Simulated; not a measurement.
# MgSc5: the cost of one run

Computed with an electronic-structure code (DFT PBE, scalar-relativistic, plane waves, PAW, unless a step's input says otherwise).

1 further run of the same task is left out (it didn't finish).

## 1. The system as given

Symmetry: P6/mmm, No. 191, hexagonal system. Conventional cell: a = 6.038 Å, b = 6.038 Å, c = 4.849 Å, α = 90.00°, β = 90.00°, γ = 120.00°. Around Mg (site symmetry 6/mmm) lie 18 Sc at 3.49 to 3.87 Å. Sc (site symmetry -6m2) is surrounded by 6 Sc at 2.99 Å. Around Sc (site symmetry mmm) lie 8 Sc at 2.99 to 3.02 Å.

Coordinates:

```xyz
6
Lattice="6.0379 0.0000 0.0000 -3.0189 5.2289 0.0000 0.0000 0.0000 4.8493" Properties=species:S:1:pos:R:3 pbc="T T T"
Mg    0.0000    0.0000    0.0000
Sc    0.0000    3.4860    0.0000
Sc    3.0189    1.7430    0.0000
Sc    3.0189    0.0000    2.4247
Sc    1.5095    2.6145    2.4247
Sc   -1.5095    2.6145    2.4247
```

This is candidate A: CaCu5 type (P6/mmm, No. 191).

(A quick probe on a coarse mesh, which set the mesh and smearing, is not shown.)

## 3. The relaxation (candidate A)

input.yaml reads:

```yaml
crystal:
  lattice:
    - [6.0378546369, 0.0, 0.0]
    - [-3.0189273185, 5.2289354999, 0.0]
    - [0.0, 0.0, 4.8493005745]
  atoms:
    - { symbol: Mg, position: [0.0, 0.0, 0.0] }
    - { symbol: Sc, position: [0.3333333333, 0.6666666667, 0.0] }
    - { symbol: Sc, position: [0.6666666667, 0.3333333333, 0.0] }
    - { symbol: Sc, position: [0.5, 0.0, 0.5] }
    - { symbol: Sc, position: [0.5, 0.5, 0.5] }
    - { symbol: Sc, position: [0.0, 0.5, 0.5] }
basis:
  ecutwfc: 420
kpoints:
  mp_grid: { grid: [6, 6, 8] }
hamiltonian:
  xc: pbe
scf:
  occupations: { method: gaussian, width: 0.1 }
output:
  forces: true
  stress: true
  eigenvalues: true
  write_density: true
  write_potential: true
  elf: true
  volumetric_format: npy
relax:
  adjacent_minimum: "off"
  f_tol: 0.01
  max_steps: 80
  cell: { stress_tol: 0.05 }
```

Launch:

```console
> dft run input.yaml --threads 1 --pin off --max-ram 2560MiB --backend cpu --events-out ev --progress --plain --runs-dir out
```

**Question.** How long does this run take on 1 thread of Arm Neoverse V1, shared host, and how much memory does it need?

About 69 s, with a peak of 0.5 GiB.
